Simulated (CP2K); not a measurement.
# CH2BCl2F (SMILES FB(Cl)CCl) at revPBE-D3(BJ)/TZV2P-MOLOPT-PBE-GTH (core potential)

Aim: the energy change on altering one bond length of CH2BCl2F at revPBE-D3(BJ)/TZV2P-MOLOPT-PBE-GTH (core potential), from 2 runs. 

The results are computed with CP2K 2026.2.

## 1. The molecule

CH2BCl2F: 7 atoms, total charge 0, spin state singlet. As SMILES, `FB(Cl)CCl`. The shape is that of a PBE0-D4/def2-TZVP optimisation. This is one conformer, not always the lowest.

Bond lengths: F1–B2 1.315 Å, B2–Cl3 1.747 Å, B2–C4 1.569 Å, C4–Cl5 1.795 Å, C4–H6 1.089 Å, C4–H7 1.087 Å. Angles: F1–B2–Cl3 118.1°, F1–B2–C4 120.1°, Cl3–B2–C4 121.8°, B2–C4–Cl5 103.6°, B2–C4–H6 113.2°, B2–C4–H7 114.4°, Cl5–C4–H6 107.3°, Cl5–C4–H7 107.4°, H6–C4–H7 110.3°.

## 2. The energy at revPBE-D3(BJ)/TZV2P-MOLOPT-PBE-GTH (core potential)

The input, molecule.xyz:

```xyz
7

F      1.449400    -0.768200     1.018700
B      0.354900    -0.746900     0.290100
Cl    -0.248500    -2.263700    -0.333500
C     -0.356700     0.616100    -0.021200
Cl     0.484700     1.203800    -1.493400
H     -0.209600     1.364300     0.756900
H     -1.413000     0.526600    -0.263300
```

The input, calc.inp:

```
&GLOBAL
  PROJECT_NAME calc
  RUN_TYPE ENERGY
  PRINT_LEVEL MEDIUM
&END GLOBAL

&FORCE_EVAL
  METHOD QS
  &DFT
    BASIS_SET_FILE_NAME BASIS_MOLOPT_UZH
    POTENTIAL_FILE_NAME POTENTIAL_UZH
    CHARGE 0
    MULTIPLICITY 1
    ! Quickstep
    &QS
      METHOD GPW
      EPS_DEFAULT 1.0E-10
    &END QS
    ! real-space grids
    &MGRID
      CUTOFF 400
      REL_CUTOFF 50
      NGRIDS 4
    &END MGRID
    &POISSON
      PERIODIC NONE
      POISSON_SOLVER MULTIPOLE
    &END POISSON
    ! SCF settings
    &SCF
      SCF_GUESS ATOMIC
      EPS_SCF 1.0E-06
      MAX_SCF 100
      ADDED_MOS 5
      &DIAGONALIZATION
        ALGORITHM STANDARD
      &END DIAGONALIZATION
      &MIXING
        METHOD BROYDEN_MIXING
        ALPHA 0.3
        NBUFFER 8
      &END MIXING
    &END SCF
    ! exchange and correlation
    &XC
      &XC_FUNCTIONAL
        &PBE
          PARAMETRIZATION REVPBE
        &END PBE
      &END XC_FUNCTIONAL
      &VDW_POTENTIAL
        POTENTIAL_TYPE PAIR_POTENTIAL
        &PAIR_POTENTIAL
          TYPE DFTD3(BJ)
          PARAMETER_FILE_NAME dftd3.dat
          REFERENCE_FUNCTIONAL revPBE
          R_CUTOFF 15
        &END PAIR_POTENTIAL
      &END VDW_POTENTIAL
    &END XC
    &PRINT
      &MOMENTS
        PERIODIC F
        REFERENCE COM
        MAX_MOMENT 1
      &END MOMENTS
      &MO ON
        ENERGIES T
        OCCUPATION_NUMBERS T
        NDIGITS 6
        &EACH
          QS_SCF 0
        &END EACH
        ADD_LAST NUMERIC
      &END MO
      &HIRSHFELD OFF
      &END HIRSHFELD
    &END PRINT
  &END DFT
  ! structure
  &SUBSYS
    &CELL
      ABC [angstrom] 9.9 10.6 9.5
      PERIODIC NONE
    &END CELL
    &TOPOLOGY
      COORD_FILE_NAME molecule.xyz
      COORD_FILE_FORMAT XYZ
      &CENTER_COORDINATES
      &END CENTER_COORDINATES
    &END TOPOLOGY
    &KIND F
      BASIS_SET TZV2P-MOLOPT-PBE-GTH-q7
      POTENTIAL GTH-PBE-q7
    &END KIND
    &KIND B
      BASIS_SET TZV2P-MOLOPT-PBE-GTH-q3
      POTENTIAL GTH-PBE-q3
    &END KIND
    &KIND Cl
      BASIS_SET TZV2P-MOLOPT-PBE-GTH-q7
      POTENTIAL GTH-PBE-q7
    &END KIND
    &KIND C
      BASIS_SET TZV2P-MOLOPT-PBE-GTH-q4
      POTENTIAL GTH-PBE-q4
    &END KIND
    &KIND H
      BASIS_SET TZV2P-MOLOPT-PBE-GTH-q1
      POTENTIAL GTH-PBE-q1
    &END KIND
  &END SUBSYS
&END FORCE_EVAL
```

Command:

```sh
$ OMP_NUM_THREADS=1 cp2k.psmp -i calc.inp -o calc.out
```

Output:

```text
CP2K| version string:                                       CP2K version 2026.2
[...]
 GLOBAL| Method name                                                        CP2K
[...]
 GLOBAL| Run type                                                         ENERGY
[...]
 DFT| Spin restricted Kohn-Sham (RKS) calculation                            RKS
 DFT| Multiplicity                                                             1
[...]
 DFT| Charge                                                                   0
[...]
 FUNCTIONAL| PBE:
[...]
 QS| Method:                                                                 GPW
[...]
 QS| Density cutoff [a.u.]:                                                200.0
[...]
 QS| Relative density cutoff [a.u.]:                                        25.0
[...]
                             - Atoms:                                          7
[...]
                             - Spherical basis functions:                    173
[...]
 Number of electrons:                                                         30
[...]
     1 NoMix/Diag. 0.30E+00    1.2     1.25183516       -63.9338894940 -6.39E+01
[...]
    21 Broy./Diag. 0.30E+00    1.6     0.00000087       -64.0897293295  1.99E-07
  *** SCF run converged in    21 steps ***
[...]
  Overlap energy of the core charge distribution:               0.00000206693041
  Self energy of the core charge distribution:               -153.95535774946597
  Core Hamiltonian energy:                                     40.87300176917186
  Hartree energy:                                              63.12375288111851
  Exchange-correlation energy:                                -14.11617064008629
  Dispersion energy:                                           -0.01495765720523
  Total energy:                                               -64.08972932953671
[...]
                     Mulliken Population Analysis
 #  Atom  Element  Kind  Atomic population                           Net charge
       1     F        1          7.266863                             -0.266863
       2     B        2          2.297538                              0.702462
       3     Cl       3          7.322977                             -0.322977
       4     C        4          3.848132                              0.151868
       5     Cl       3          7.335837                             -0.335837
       6     H        5          0.965755                              0.034245
       7     H        5          0.962898                              0.037102
 # Total charge                             30.000000                  0.000000
[...]
  Dipole moment [Debye]
    X= -0.1329141E+01 Y=  0.5416745E+00 Z=  0.9602513E+00  Total=      1.7268787
 ENERGY| Total FORCE_EVAL ( QS ) energy [hartree]            -64.089729329536709
[...]
```

Wall time 35 s (1 thread of Intel Xeon 6975P-C (Granite Rapids), shared host); peak memory 1.4 GiB.

## 3. The distorted shape at the same level

The input, job.inp:

```
&GLOBAL
  PROJECT job
  RUN_TYPE ENERGY
  PRINT_LEVEL MEDIUM
&END GLOBAL
&FORCE_EVAL
  METHOD QUICKSTEP
  &DFT
    BASIS_SET_FILE_NAME BASIS_MOLOPT_UZH
    POTENTIAL_FILE_NAME POTENTIAL_UZH
    &QS
      METHOD GPW
      EPS_DEFAULT 1.0E-10
    &END QS
    &MGRID
      CUTOFF 400
      REL_CUTOFF 50
      NGRIDS 4
    &END MGRID
    &POISSON
      PERIODIC NONE
      POISSON_SOLVER MULTIPOLE
    &END POISSON
    &SCF
      SCF_GUESS ATOMIC
      EPS_SCF 1.0E-06
      MAX_SCF 150
      ADDED_MOS 5
      &DIAGONALIZATION
        ALGORITHM STANDARD
      &END DIAGONALIZATION
      &MIXING
        METHOD PULAY_MIXING
        ALPHA 0.2
        NBUFFER 4
      &END MIXING
    &END SCF
    &XC
      &XC_FUNCTIONAL
        &PBE
          PARAMETRIZATION REVPBE
        &END PBE
      &END XC_FUNCTIONAL
      &VDW_POTENTIAL
        POTENTIAL_TYPE PAIR_POTENTIAL
        &PAIR_POTENTIAL
          TYPE DFTD3(BJ)
          PARAMETER_FILE_NAME dftd3.dat
          REFERENCE_FUNCTIONAL revPBE
          R_CUTOFF 15
        &END PAIR_POTENTIAL
      &END VDW_POTENTIAL
    &END XC
    &PRINT
      &MOMENTS
        PERIODIC F
        REFERENCE COM
        MAX_MOMENT 1
      &END MOMENTS
      &MO ON
        ENERGIES T
        OCCUPATION_NUMBERS T
        NDIGITS 6
        &EACH
          QS_SCF 0
        &END EACH
        ADD_LAST NUMERIC
      &END MO
      &HIRSHFELD OFF
      &END HIRSHFELD
    &END PRINT
  &END DFT
  &SUBSYS
    &CELL
      ABC 10.2 10.6 9.5
      PERIODIC NONE
    &END CELL
    &COORD
      SCALED T
      F    0.65584794   0.46995283   0.63221579
      B    0.54854402   0.47196226   0.55552105
      Cl   0.48938716   0.32886792   0.48987895
      C    0.47877931   0.60054717   0.52275263
      Cl   0.56126951   0.65599057   0.36778421
      H    0.49320088   0.67113208   0.60465789
      H    0.34415206   0.58957066   0.48962295
    &END COORD
    &KIND F
      BASIS_SET TZV2P-MOLOPT-PBE-GTH-q7
      POTENTIAL GTH-PBE-q7
    &END KIND
    &KIND B
      BASIS_SET TZV2P-MOLOPT-PBE-GTH-q3
      POTENTIAL GTH-PBE-q3
    &END KIND
    &KIND Cl
      BASIS_SET TZV2P-MOLOPT-PBE-GTH-q7
      POTENTIAL GTH-PBE-q7
    &END KIND
    &KIND C
      BASIS_SET TZV2P-MOLOPT-PBE-GTH-q4
      POTENTIAL GTH-PBE-q4
    &END KIND
    &KIND H
      BASIS_SET TZV2P-MOLOPT-PBE-GTH-q1
      POTENTIAL GTH-PBE-q1
    &END KIND
  &END SUBSYS
&END FORCE_EVAL
```

Command:

```sh
$ OMP_NUM_THREADS=1 cp2k.psmp -i job.inp > job.out 2>&1
```

Output (excerpt; [...] marks lines left out):

```text
CP2K| version string:                                       CP2K version 2026.2
[...]
 GLOBAL| Method name                                                        CP2K
[...]
 GLOBAL| Run type                                                         ENERGY
[...]
 DFT| Spin restricted Kohn-Sham (RKS) calculation                            RKS
 DFT| Multiplicity                                                             1
[...]
 DFT| Charge                                                                   0
[...]
 FUNCTIONAL| PBE:
[...]
 QS| Method:                                                                 GPW
[...]
 QS| Density cutoff [a.u.]:                                                200.0
[...]
 QS| Relative density cutoff [a.u.]:                                        25.0
[...]
                             - Atoms:                                          7
[...]
                             - Spherical basis functions:                    173
[...]
 Number of electrons:                                                         30
[...]
     1 NoMix/Diag. 0.20E+00    1.3     1.25013440       -63.8921134109 -6.39E+01
[...]
    27 Pulay/Diag. 0.20E+00    1.6     0.00000064       -64.0556463127 -5.35E-06
  *** SCF run converged in    27 steps ***
[...]
  Overlap energy of the core charge distribution:               0.00000172188867
  Self energy of the core charge distribution:               -153.95535774946597
  Core Hamiltonian energy:                                     40.63317809452598
  Hartree energy:                                              63.30876179536805
  Exchange-correlation energy:                                -14.02672784589038
  Dispersion energy:                                           -0.01550232913987
  Total energy:                                               -64.05564631271349
[...]
                     Mulliken Population Analysis
 #  Atom  Element  Kind  Atomic population                           Net charge
       1     F        1          7.271906                             -0.271906
       2     B        2          2.306926                              0.693074
       3     Cl       3          7.321130                             -0.321130
[...]
  Dipole moment [Debye]
    X= -0.1141862E+01 Y=  0.5843037E+00 Z=  0.8865060E+00  Total=      1.5592156
 ENERGY| Total FORCE_EVAL ( QS ) energy [hartree]            -64.055646312713492
[...]
```

Wall time 44 s (1 thread of Intel Xeon 6975P-C (Granite Rapids), shared host); peak memory 1.2 GiB.

## 4. What came out

At revPBE-D3(BJ)/TZV2P-MOLOPT-PBE-GTH (core potential):

```
                                                         quantity          value
                                        first shape: total energy   -64.08973 Eh
                                       first shape: dipole moment         1.73 D
                                         first shape: HOMO energy       -7.16 eV
                                         first shape: LUMO energy       -2.22 eV
                                       first shape: HOMO–LUMO gap        4.94 eV
                                   first shape: dispersion energy  -39.27 kJ/mol
                                    distorted shape: total energy   -64.05565 Eh
                                   distorted shape: dipole moment         1.56 D
                                     distorted shape: HOMO energy       -7.19 eV
                                     distorted shape: LUMO energy       -2.24 eV
                                   distorted shape: HOMO–LUMO gap        4.95 eV
                               distorted shape: dispersion energy  -40.70 kJ/mol
energy change with the C4–H7 bond stretched from 1.087 to 1.414 Å       0.927 eV
```

With the C4–H7 bond stretched from 1.087 to 1.414 Å the energy rises by 0.93 eV (89.5 kJ/mol). The first shape isn't relaxed at this level, so the change isn't measured from a minimum.
